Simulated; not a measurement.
# ScCuS3: a trial structure relaxed, part 2 of 3

Aim: relax ScCuS3 from this start, cubic perovskite type (Pm-3m, No. 221), and see where it ends.

DFT PBE, scalar-relativistic, plane waves, PAW. The steps go on from the part before.

### Step 4. Full relaxation

Input file input.yaml:

```yaml
crystal:
  lattice:
    - [4.9131581487, 0.0, 0.0]
    - [0.0, 4.9131581487, 0.0]
    - [0.0, 0.0, 4.9131581487]
  atoms:
    - { symbol: Sc, position: [0.5, 0.5, 0.5] }
    - { symbol: Cu, position: [0.0, 0.0, 0.0] }
    - { symbol: S, position: [0.0, 0.5, 0.5], spin: 0.42 }
    - { symbol: S, position: [0.5, 0.0, 0.5], spin: 0.42 }
    - { symbol: S, position: [0.5, 0.5, 0.0], spin: 0.42 }
basis:
  ecutwfc: 420
kpoints:
  mp_grid: { grid: [8, 8, 8] }
hamiltonian:
  xc: pbe
scf:
  occupations: { method: gaussian, width: 0.1 }
output:
  forces: true
  stress: true
  eigenvalues: true
  populations: true
magnetization:
  spin_polarized: true
relax:
  adjacent_minimum: "off"
  f_tol: 0.01
  max_steps: 80
  cell: { stress_tol: 0.05 }
```

Command:

```bash
$ dft run input.yaml --threads 1 --pin off --max-ram 2560MiB --backend cpu --events-out ev --progress --plain --runs-dir out
```

What it wrote:

```text
Warning: RAYON_NUM_THREADS=1 ignored (pool sized by the plan → 1); use --threads N
Engine: dft, x86_64-unknown-linux-gnu
Pseudopotentials: kind: paw
Pseudopotential: Sc, paw, valence charge 11, recommended cutoff 420 eV (normal), Sc.paw
Pseudopotential: Cu, paw, valence charge 19, recommended cutoff 420 eV (normal), Cu.paw
Pseudopotential: S, paw, valence charge 6, recommended cutoff 420 eV (normal), S.paw
Functional definition: PBE
  parameter kappa = 0.804
  parameter beta = 0.06672455060314922
  exchange = pbe_x(kappa = kappa, mu = beta*pi^2/3)
  correlation = pbe_c(beta = beta)
Crystal: 5 atoms, lattice volume = 118.599 Å³
Basis set: ecut = 420 eV, 2325 PW (Γ), exchange–correlation on 72×72×72 points (8 copies of the dense FFT grid, shifted against one another)
Bands: 30, of which v1, the nominal top of the filled ones, is band 24 counted from 1 (23 counted from 0)
Symmetry: 48 space group operations
Space group: Pm-3m (ITA 221), of the structure as read, at distance tolerance 4.9e-5 Å
Magnetic group: BNS 221.92 (UNI 1594), of the structure as read, at distance tolerance 4.9e-5 Å
k-points: 35 of 512
Non-local potential: Sc, projectors of the file, l = 0: 3, l = 1: 2, l = 2: 3, l = 3: 1
Non-local potential: Cu, projectors of the file, l = 0: 3, l = 1: 2, l = 2: 3, l = 3: 1
Non-local potential: S, projectors of the file, l = 0: 2, l = 1: 2, l = 2: 2
PAW form: soft (Blöchl's): semilocal exchange-correlation on the pseudo side does not see the compensation charge
PAW one-centre angular grid: Sc, 590 points (default); XC on 64 Gauss nodes
PAW one-centre angular grid: Cu, 590 points (default); XC on 64 Gauss nodes
PAW one-centre angular grid: S, 110 points (default); XC on 64 Gauss nodes
Initial density: superposition of atomic densities (chi_scale 0.1, normalization cell, long waves kept (reshape's long-wave potential 0.00 eV rms))
Starting moments: Σ|m| = 1.26 μB on 3 of 5 sites
Initial wavefunctions: pseudopotential atomic-orbital guess
Functional: x = pbe(κ = 0.804, μ = 0.2195149727645171), c = pbe(β = 0.06672455060314922)
SCF iter   1: F=—  HF=-11472.461007 eV  |F-HF|=—  |Δ(HF+E_count)|=         —  Δρ=1.96e-1 (↑1.96e-1 ↓1.93e-1)  dr2=2.52e2  dr2_m=2.66e-2  M=0.567 μB ∫|m|=0.681 μB  β_m=0.30  ethr=3.10e-3  ⟨swp⟩=6.1  Hψ=17652  notcnv=0  defer=5
Mixer restart at iter 1: flushing history
automatic band count: the SCF goes on with 35 bands, as 30 were too few: the levels above may hold too much charge
preconditioner: auto → Kerker (q_TF=auto, 2.346 Å⁻¹)  [metal: Δε(μ)=0.002 eV  Ē_g=7.022 eV  σ=0.100 eV  W_gap=0.01  n_scr=26 (ndim 8)  ℏωp=19.3 eV  f_vac=0.000  D(μ)=28.65/eV (n_scr^D=586)]
spin=Collinear: Kerker preconditioning applied to the charge; magnetization (m = ρ↑ − ρ↓) channel mixes plain (no charge-response kernel on spin).
SCF iter   2: F=—  HF=-11480.154602 eV  |F-HF|=—  |Δ(HF+E_count)|=    7.69e0  Δρ=1.11e-1 (↑1.11e-1 ↓1.10e-1)  dr2=3.02e1  dr2_m=3.07e-3  M=0.860 μB ∫|m|=0.912 μB  β_m=0.25  ethr=3.10e-3  ⟨swp⟩=4.0  Hψ=8400  notcnv=0  defer=87
SCF iter   3: F=—  HF=-11469.891441 eV  |F-HF|=—  |Δ(HF+E_count)|=    1.03e1  Δρ=6.46e-2 (↑6.46e-2 ↓6.39e-2)  dr2=1.08e1  dr2_m=3.18e-3  M=0.836 μB ∫|m|=0.896 μB  β_m=0.55  ethr=3.10e-3  ⟨swp⟩=3.0  Hψ=6734  notcnv=0  defer=150
SCF iter   4: F=—  HF=-11467.511620 eV  |F-HF|=—  |Δ(HF+E_count)|=    2.38e0  Δρ=1.42e-2 (↑1.42e-2 ↓1.15e-2)  dr2=6.70e-1  dr2_m=5.88e-3  M=0.839 μB ∫|m|=0.900 μB  β_m=0.78  ethr=3.10e-3  ⟨swp⟩=3.0  Hψ=6223  notcnv=0  defer=170
SCF iter   5: F=—  HF=-11467.548319 eV  |F-HF|=—  |Δ(HF+E_count)|=   3.67e-2  Δρ=1.00e-2 (↑9.43e-3 ↓1.00e-2)  dr2=3.02e-1  dr2_m=1.61e-4  M=0.843 μB ∫|m|=0.911 μB  β_m=0.77  ethr=1.40e-3  ⟨swp⟩=2.1  Hψ=4923  notcnv=0  defer=194
SCF iter   6: F=—  HF=-11467.513945 eV  |F-HF|=—  |Δ(HF+E_count)|=   3.44e-2  Δρ=1.34e-2 (↑5.70e-3 ↓1.34e-2)  dr2=4.20e-1  dr2_m=1.69e-2  M=0.904 μB ∫|m|=0.976 μB  β_m=0.86  ethr=6.29e-4  ⟨swp⟩=2.0  Hψ=3695  notcnv=0  defer=194
SCF iter   7: F=—  HF=-11467.523324 eV  |F-HF|=—  |Δ(HF+E_count)|=         —  Δρ=1.05e-2 (↑8.29e-3 ↓1.05e-2)  dr2=3.78e-1  dr2_m=1.43e-3  M=0.942 μB ∫|m|=1.019 μB  β_m=0.86  ethr=6.29e-4  ⟨swp⟩=1.5  Hψ=3003  notcnv=0  defer=186
Mixer restart at iter 7: flushing history
SCF iter   8: F=—  HF=-11467.794357 eV  |F-HF|=—  |Δ(HF+E_count)|=   2.71e-1  Δρ=2.59e-2 (↑1.41e-2 ↓2.59e-2)  dr2=1.13e0  dr2_m=4.04e-2  M=0.955 μB ∫|m|=1.037 μB  β_m=0.57  ethr=6.29e-4  ⟨swp⟩=2.6  Hψ=4852  notcnv=0  defer=196  recentre
SCF iter   9: F=—  HF=-11467.500884 eV  |F-HF|=—  |Δ(HF+E_count)|=   2.93e-1  Δρ=5.06e-3 (↑5.06e-3 ↓4.82e-3)  dr2=8.99e-2  dr2_m=7.97e-5  M=0.953 μB ∫|m|=1.031 μB  β_m=0.47  ethr=6.29e-4  ⟨swp⟩=2.6  Hψ=5423  notcnv=0  defer=184
SCF iter  10: F=—  HF=-11467.488769 eV  |F-HF|=—  |Δ(HF+E_count)|=   1.21e-2  Δρ=2.32e-3 (↑7.27e-4 ↓2.32e-3)  dr2=4.03e-3  dr2_m=2.39e-3  M=0.970 μB ∫|m|=1.050 μB  β_m=0.74  ethr=1.87e-4  ⟨swp⟩=2.0  Hψ=3391  notcnv=0  defer=179
SCF iter  11: F=—  HF=-11467.488972 eV  |F-HF|=—  |Δ(HF+E_count)|=   2.04e-4  Δρ=1.09e-3 (↑5.35e-4 ↓1.09e-3)  dr2=2.79e-3  dr2_m=1.01e-4  M=0.982 μB ∫|m|=1.063 μB  β_m=0.66  ethr=8.41e-6  ⟨swp⟩=2.1  Hψ=3222  notcnv=0  defer=179
SCF iter  12: F=—  HF=-11467.489293 eV  |F-HF|=—  |Δ(HF+E_count)|=   3.20e-4  Δρ=1.46e-3 (↑4.91e-4 ↓1.46e-3)  dr2=4.22e-3  dr2_m=2.60e-4  M=0.985 μB ∫|m|=1.067 μB  β_m=0.83  ethr=5.82e-6  ⟨swp⟩=1.0  Hψ=2450  notcnv=0  defer=179
SCF iter  13: F=—  HF=-11467.489053 eV  |F-HF|=—  |Δ(HF+E_count)|=   2.40e-4  Δρ=6.21e-4 (↑1.66e-4 ↓6.21e-4)  dr2=7.49e-4  dr2_m=5.75e-5  M=0.989 μB ∫|m|=1.071 μB  β_m=0.91  ethr=5.82e-6  ⟨swp⟩=1.0  Hψ=2450  notcnv=0  defer=179
SCF iter  14: F=—  HF=-11467.488989 eV  |F-HF|=—  |Δ(HF+E_count)|=   6.46e-5  Δρ=1.39e-4 (↑5.37e-5 ↓1.39e-4)  dr2=4.31e-5  dr2_m=2.04e-6  M=0.991 μB ∫|m|=1.074 μB  β_m=0.96  ethr=1.56e-6  ⟨swp⟩=1.0  Hψ=2450  notcnv=0  defer=179
SCF iter  15: F=—  HF=-11467.489213 eV  |F-HF|=—  |Δ(HF+E_count)|=   2.24e-4  Δρ=1.25e-5 (↑8.51e-6 ↓1.25e-5)  dr2=6.12e-7  dr2_m=3.25e-8  M=0.992 μB ∫|m|=1.075 μB  β_m=0.98  ethr=8.97e-8  ⟨swp⟩=2.3  Hψ=3147  notcnv=0  defer=179
SCF iter  16: F=—  HF=-11467.489213 eV  |F-HF|=—  |Δ(HF+E_count)|=   5.62e-8  Δρ=2.20e-6 (↑1.68e-6 ↓2.20e-6)  dr2=1.23e-8  dr2_m=2.25e-9  M=0.992 μB ∫|m|=1.075 μB  β_m=0.99  ethr=1.27e-9  ⟨swp⟩=2.1  Hψ=3540  notcnv=0  defer=179
SCF iter  17: F=-11467.489213 eV  HF=-11467.489213 eV  |F-HF|=2.81e-9  |Δ(HF+E_count)|=   2.74e-8  Δρ=1.10e-6 (↑1.10e-6 ↓8.58e-7)  dr2=4.49e-9  dr2_m=4.27e-11  M=0.992 μB ∫|m|=1.075 μB  ethr=2.57e-11  ⟨swp⟩=8.5  Hψ=10030  notcnv=0
SCF 1 converged in 17 iterations: F = -11467.489213 eV  dr2 = 4.49e-9
relax step   1: F+E_penalty+E_count = -11467.48921297 eV  Δ(F+E_penalty+E_count) = +0.000e0 eV  max|allowed force component| = 9.412e-29 eV/Å  Δτ_max = 0.0000 Å  P = -0.204 GPa  Ω = 118.599 Å³  (17 SCF iters, dr2 threshold 1.00e-7 eV, accepted)
Crystal: 5 atoms, lattice volume = 118.224 Å³
Bands: 35, of which v1, the nominal top of the filled ones, is band 24 counted from 1 (23 counted from 0)
Initial density: handed on by an earlier stage of this run
Starting moments: Σ|m| = 1.26 μB on 3 of 5 sites; this step starts from the density that it was given
Initial wavefunctions: those handed on with the density
iter 1 solved again at ethr=9.35e-7 eV; its pass at ethr=3.10e-3 eV (dr2=4.49e-4 eV) is discarded
SCF iter   1: F=—  HF=-11467.489644 eV  |F-HF|=—  |Δ(HF+E_count)|=         —  Δρ=2.50e-4 (↑1.79e-4 ↓2.50e-4)  dr2=4.14e-4  dr2_m=7.70e-6  M=0.986 μB ∫|m|=1.068 μB  β_m=0.65  ethr=9.35e-7  ⟨swp⟩=1.1  Hψ=8456  notcnv=0
preconditioner: auto → Kerker (q_TF=auto, 2.062 Å⁻¹)  [metal: Δε(μ)=0.007 eV  Ē_g=8.059 eV  σ=0.100 eV  W_gap=0.04  n_scr=18 (ndim 8)  ℏωp=19.3 eV  f_vac=0.006  D(μ)=4.83/eV (n_scr^D=32)]
spin=Collinear: Kerker preconditioning applied to the charge; magnetization (m = ρ↑ − ρ↓) channel mixes plain (no charge-response kernel on spin).
SCF iter   2: F=—  HF=-11467.489604 eV  |F-HF|=—  |Δ(HF+E_count)|=   4.02e-5  Δρ=3.70e-4 (↑2.05e-4 ↓3.70e-4)  dr2=2.39e-4  dr2_m=8.19e-6  M=0.987 μB ∫|m|=1.069 μB  β_m=0.35  ethr=8.63e-7  ⟨swp⟩=2.5  Hψ=3654  notcnv=0
SCF iter   3: F=—  HF=-11467.489568 eV  |F-HF|=—  |Δ(HF+E_count)|=   3.55e-5  Δρ=1.30e-4 (↑7.95e-5 ↓1.30e-4)  dr2=8.78e-5  dr2_m=1.31e-6  M=0.987 μB ∫|m|=1.069 μB  β_m=0.33  ethr=4.98e-7  ⟨swp⟩=2.0  Hψ=2932  notcnv=0
SCF iter   4: F=—  HF=-11467.489559 eV  |F-HF|=—  |Δ(HF+E_count)|=   9.57e-6  Δρ=3.87e-5 (↑3.36e-5 ↓3.87e-5)  dr2=1.89e-5  dr2_m=6.48e-8  M=0.987 μB ∫|m|=1.069 μB  β_m=0.58  ethr=1.83e-7  ⟨swp⟩=1.0  Hψ=2450  notcnv=0
SCF iter   5: F=—  HF=-11467.489556 eV  |F-HF|=—  |Δ(HF+E_count)|=   2.94e-6  Δρ=1.17e-5 (↑9.17e-6 ↓1.17e-5)  dr2=9.05e-7  dr2_m=3.07e-8  M=0.988 μB ∫|m|=1.070 μB  β_m=0.79  ethr=3.94e-8  ⟨swp⟩=2.0  Hψ=3445  notcnv=0
SCF iter   6: F=—  HF=-11467.489556 eV  |F-HF|=—  |Δ(HF+E_count)|=   1.33e-7  Δρ=1.38e-5 (↑6.96e-6 ↓1.38e-5)  dr2=4.36e-7  dr2_m=1.39e-8  M=0.988 μB ∫|m|=1.070 μB  β_m=0.81  ethr=1.89e-9  ⟨swp⟩=1.7  Hψ=3106  notcnv=0
iter 7 did not close the SCF: its close was put off for a magnetic moment that had not settled (scf_convergence_deferred on its scf_iter line)
SCF iter   7: F=-11467.489556 eV  HF=-11467.489556 eV  |F-HF|=7.02e-10  |Δ(HF+E_count)|=   5.39e-8  Δρ=2.42e-6 (↑1.45e-6 ↓2.42e-6)  dr2=1.27e-8  dr2_m=3.69e-10  M=0.988 μB ∫|m|=1.070 μB  β_m=0.91  ethr=2.16e-10  ⟨swp⟩=3.0  Hψ=7811  notcnv=0
SCF iter   8: F=-11467.489556 eV  HF=-11467.489556 eV  |F-HF|=5.00e-10  |Δ(HF+E_count)|=   6.13e-9  Δρ=3.60e-7 (↑2.78e-7 ↓3.60e-7)  dr2=5.23e-10  dr2_m=3.68e-12  M=0.988 μB ∫|m|=1.070 μB  ethr=2.64e-11  ⟨swp⟩=1.7  Hψ=6013  notcnv=0
SCF 2 converged in 8 iterations: F = -11467.489556 eV  dr2 = 5.23e-10
relax step   2: F+E_penalty+E_count = -11467.48955604 eV  Δ(F+E_penalty+E_count) = -3.431e-4 eV  max|allowed force component| = 3.600e-29 eV/Å  Δτ_max = 0.0000 Å  P = -0.040 GPa  Ω = 118.224 Å³  energy of the carried Pulay correction = +5.718e-5 eV  (8 SCF iters, dr2 threshold 1.04e-7 eV, accepted)
Initial wavefunctions: pseudopotential atomic-orbital guess (no wavefunctions were taken with the density)
iter 1 solved again at ethr=3.29e-7 eV; its pass at ethr=3.10e-3 eV (dr2=1.58e-4 eV) is discarded
SCF iter   1: F=—  HF=-11467.489507 eV  |F-HF|=—  |Δ(HF+E_count)|=         —  Δρ=2.07e-6 (↑1.98e-6 ↓2.07e-6)  dr2=3.00e-9  dr2_m=1.78e-10  M=0.988 μB ∫|m|=1.070 μB  β_m=0.65  ethr=3.29e-7  ⟨swp⟩=3.0  Hψ=15749  notcnv=0
eigensolver tolerance schedule: the retry pair's looser diagonalisation over-reported the residual by 52669.76 of it (diagonalisation noise at an unbounded share of the residual, at the tolerance the schedule requests for it); recorded, not acted on — ethr = c·dr2/N_el stays at c = 1.0e-1
preconditioner: auto → Kerker (q_TF=auto, 2.062 Å⁻¹)  [metal: Δε(μ)=0.005 eV  Ē_g=8.066 eV  σ=0.100 eV  W_gap=0.03  n_scr=18 (ndim 8)  ℏωp=19.3 eV  f_vac=0.006  D(μ)=4.81/eV (n_scr^D=32)]
spin=Collinear: Kerker preconditioning applied to the charge; magnetization (m = ρ↑ − ρ↓) channel mixes plain (no charge-response kernel on spin).
SCF iter   2: F=—  HF=-11467.489505 eV  |F-HF|=—  |Δ(HF+E_count)|=   1.70e-6  Δρ=4.93e-6 (↑2.55e-6 ↓4.93e-6)  dr2=5.11e-8  dr2_m=1.67e-9  M=0.988 μB ∫|m|=1.070 μB  β_m=0.30  ethr=6.25e-12  ⟨swp⟩=3.0  Hψ=5531  notcnv=0
SCF iter   3: F=—  HF=-11467.489505 eV  |F-HF|=—  |Δ(HF+E_count)|=   5.86e-9  Δρ=9.68e-7 (↑9.68e-7 ↓9.63e-7)  dr2=8.09e-10  dr2_m=1.09e-12  M=0.988 μB ∫|m|=1.070 μB  β_m=0.33  ethr=6.25e-12  ⟨swp⟩=2.0  Hψ=4112  notcnv=0
SCF iter   4: F=—  HF=-11467.489505 eV  |F-HF|=—  |Δ(HF+E_count)|=  6.73e-11  Δρ=3.14e-7 (↑2.59e-7 ↓3.14e-7)  dr2=1.12e-10  dr2_m=8.47e-12  M=0.988 μB ∫|m|=1.070 μB  β_m=0.38  ethr=1.69e-12  ⟨swp⟩=2.0  Hψ=4077  notcnv=0
SCF iter   5: F=—  HF=-11467.489505 eV  |F-HF|=—  |Δ(HF+E_count)|=  5.82e-11  Δρ=2.12e-7 (↑1.51e-7 ↓2.12e-7)  dr2=4.98e-11  dr2_m=5.58e-12  M=0.988 μB ∫|m|=1.070 μB  β_m=0.69  ethr=1.00e-12  ⟨swp⟩=1.9  Hψ=2585  notcnv=0
SCF iter   6: F=-11467.489505 eV  HF=-11467.489505 eV  |F-HF|=9.09e-12  |Δ(HF+E_count)|=  1.15e-10  Δρ=1.10e-7 (↑5.36e-8 ↓1.10e-7)  dr2=2.43e-11  dr2_m=1.36e-12  M=0.988 μB ∫|m|=1.070 μB  ethr=1.00e-12  ⟨swp⟩=2.7  Hψ=7289  notcnv=0
SCF 3 converged in 6 iterations: F = -11467.489505 eV  dr2 = 2.43e-11
relax step   3: F+E_penalty+E_count = -11467.48950512 eV  Δ(F+E_penalty+E_count) = +5.092e-5 eV  max|allowed force component| = 6.529e-30 eV/Å  Δτ_max = 0.0000 Å  P = -0.040 GPa  Ω = 118.224 Å³  stress off target by 3.98e-2 GPa  SCF on the basis re-selected at this cell (its energy is not comparable with the rows above)  (6 SCF iters)
basis re-selected at this cell: Δ(F+E_penalty+E_count) = +5.092e-5 eV, ΔP = +0.000 GPa vs the last step (what re-selecting the basis moved, of the pressure what is left beyond the Pulay correction that the steps carried, after the strain that the cell walked since its last selection, with what the two solves' SCF thresholds leave and, on support functions, any second-order correction that the steps lacked; it is no measure of the basis error at this ecutwfc). This SCF's stress stands 3.98e-2 GPa from its target on what of the cell is left free (relax.cell.stress_tol is 5.00e-2 GPa) and its largest allowed force component is 6.53e-30 eV/Å (relax.f_tol is 1.00e-2 eV/Å): within both
SCF converged after 6 iterations
Magnetization: 0.9879 μB (24.4939 up, 23.5061 down)
Absolute magnetization: 1.0686 μB (∫|ρ↑−ρ↓|, with the PAW one-centre terms)
Spin contamination: 0.0046 ħ² per cell (⟨S²⟩ above its minimum at these occupations)
Per-site moments (μB) at R_I (Å): [(-0.014149018205521294, 1.0122689720312668), (0.05872280245960849, 1.4315645090160887), (0.22576811289662693, 1.0122689720312668), (0.2257681128966276, 1.0122689720312668), (0.22576811289662685, 1.0122689720312668)]
Free energy (F): -11467.489505 eV
Harris-Foulkes:  -11467.489505 eV  (|F-HF|=9.09e-12)
Internal energy: -11467.465455 eV  (E = F + TS)
E sigma→0 (E₀):  -11467.477480 eV
Entropy (-TS):   -0.024051 eV (-4.810 meV/atom)
Fermi energy:    4.818211 eV
--- Per-component energies (eV) ---
  E_band       = -765.223413
  E_kinetic    = 878.414882
  E_local      = -7368.175675  (includes V_loc(G=0)·N_el)
  E_nonlocal   = 582.445984
  E_hartree    = 3132.030385
  E_xc         = -478.274045
  E_vxc        = -497.445824  (∫ρ·V_xc dr)
  E_paw        = -4441.645151  (= ΣΔE_a)
  E_vpaw       = -624.523377  (= ΣTr[D̂ρ^β])
  E_aug_tail   = 0.000253  (compensation charges beyond the density's cutoff)
  E_ewald      = -3772.262088
  E_smearing   = -0.024051  (= −TS)
  E_closure    = 0.000000  (closes the sum)
  Σ components = -11467.489505   (vs F -11467.489505, Δ=0.00e0)
--- Forces (eV/Å), atoms counted from 1 ---
  atom   1  Sc     0.00000000     0.00000000     0.00000000
  atom   2  Cu     0.00000000     0.00000000     0.00000000
  atom   3  S      0.00000000    -0.00000000    -0.00000000
  atom   4  S      0.00000000    -0.00000000     0.00000000
  atom   5  S      0.00000000     0.00000000     0.00000000
  max |Σ_I F_I| component: 1.34e-29 eV/Å
--- Stress (GPa, compression-positive) ---
       -0.039754       0.000000      -0.000000
        0.000000      -0.039754      -0.000000
       -0.000000      -0.000000      -0.039754
  P = ⅓ Tr σ = -0.0398 GPa (-0.398 kbar)
--- Band table (eV; the first three rows and the last of 70) ---
  k-point 0 ↑: bands = ["-105.9319", "-63.3696", "-63.3696", "-63.3696", "-43.4057", "-22.0982", "-22.0982", "-22.0982", "-7.6234", "-6.3834", "-6.3834", "1.9001", "1.9001", "1.9001", "3.7952", "3.7952", "3.7952", "3.7961", "3.7961", "4.1047", "4.1047", "4.1047", "4.7878", "4.7878", "4.7878", "5.1332", "7.1483", "7.1483", "7.1483", "8.6985", "8.6985", "11.8232", "11.8232", "12.1421", "12.7261"]
  k-point 1 ↑: bands = ["-105.9319", "-63.3696", "-63.3696", "-63.3696", "-43.4056", "-22.1004", "-22.0981", "-22.0981", "-7.5751", "-6.3960", "-6.3800", "1.8248", "1.9398", "1.9398", "3.6756", "3.7080", "3.7080", "3.7967", "3.8028", "4.0879", "4.0879", "4.1775", "4.2519", "4.7064", "4.7064", "5.5211", "7.1543", "7.4241", "7.4241", "8.7011", "8.9921", "11.4445", "12.0552", "12.3783", "12.3812"]
  k-point 2 ↑: bands = ["-105.9319", "-63.3696", "-63.3696", "-63.3696", "-43.4055", "-22.1057", "-22.0980", "-22.0980", "-7.4485", "-6.4356", "-6.3717", "1.7014", "2.0553", "2.0553", "3.4220", "3.4702", "3.4702", "3.4734", "3.8004", "3.8189", "3.9847", "3.9847", "4.2688", "4.6688", "4.6688", "6.1368", "7.1689", "8.0264", "8.0264", "8.7066", "9.4470", "10.6771", "11.8260", "11.8260", "12.6957"]
  k-point 34 ↓: bands = ["-105.8357", "-63.2763", "-63.2763", "-63.2763", "-43.4214", "-22.1293", "-22.1293", "-22.1293", "-6.1321", "-6.1321", "-6.1321", "0.5810", "1.6831", "1.6831", "1.6831", "2.5204", "2.5204", "3.9040", "3.9040", "3.9040", "3.9117", "3.9117", "5.0773", "5.6337", "5.6337", "5.6337", "9.2352", "9.2352", "9.2352", "12.4087", "12.4087", "12.4087", "12.6947", "12.6947", "12.7040"]
--- Relaxed structure (2 steps of the walk, 2 accepted, 1 SCFs on fresh bases) ---
  F+E_penalty+E_count = -11467.48950512 eV   max|allowed force component| = 6.529e-30 eV/Å   (the final SCF, on the basis selected at the relaxed cell)
  cell:  # Å, volume = 118.2241 Å³
    - [4.907970773484929, -3.1597288150103094e-35, -4.81482486096809e-35]
    - [-3.1597288150103094e-35, 4.907970773484929, 8.024708101613482e-36]
    - [-4.81482486096809e-35, 8.024708101613482e-36, 4.907970773484929]
  atoms:
    - { symbol: Sc, position: [0.5, 0.5, 0.5] }
    - { symbol: Cu, position: [1.020818465783661e-36, 1.6141691990204142e-37, -3.0624553973509835e-38] }
    - { symbol: S, position: [-5.104092328918307e-37, 0.5, 0.5] }
    - { symbol: S, position: [0.5, -2.6796484726821335e-38, 0.5] }
    - { symbol: S, position: [0.5, 0.5, -4.3384784795805335e-38] }
--- Löwdin populations: 5 sites ---
  site symbol       q [e]    m [muB]
     0     Sc     10.3981    -0.0397
     1     Cu     18.3164     0.0395
     2      S      6.3827     0.3305
     3      S      6.3827     0.3305
     4      S      6.3827     0.3305
  spilling = 0.002862 (of n_electrons = 48.000000)
```

Run time: 2.4 min. Hardware: 1 thread of Intel Xeon at 2.50GHz (Skylake/Cascade Lake), shared host; peak memory 0.61 GiB.

Relaxation path:

| step | E - E(step 1) (eV/cell) | largest force component (eV/Å) | pressure (GPa) | volume (Å³) |
| --- | --- | --- | --- | --- |
| 1 | 0.0000 | 0.0000 | -0.20 | 118.60 |
| 2 | -0.0003 | 0.0000 | -0.04 | 118.22 |
| 3 | -0.0003 | 0.0000 | -0.04 | 118.22 |

Step 1 is the start. Step 3 repeats the geometry before it on a plane-wave basis chosen anew for that cell, so its energy need not be comparable with the rows above.

|  | before | after | change |
| --- | --- | --- | --- |
| a (Å) | 4.913 | 4.908 | -0.1 % |
| b (Å) | 4.913 | 4.908 | -0.1 % |
| c (Å) | 4.913 | 4.908 | -0.1 % |
| volume (Å³/atom) | 23.72 | 23.64 | -0.3 % |
| shortest distance (Å) | 2.457 | 2.454 | -0.1 % |
| space group (0.01 Å) | Pm-3m | Pm-3m | same |

The run keeps the 48 symmetry operations of the start, so it could not have lowered the symmetry.

Per atom:

```csv
atom,moment in the atom's sphere (μB),Löwdin electrons
Sc1,-0.01,10.40
Cu2,0.06,18.32
S3,0.23,6.38
S4,0.23,6.38
S5,0.23,6.38
```

(Continued in part 3 of 3.)
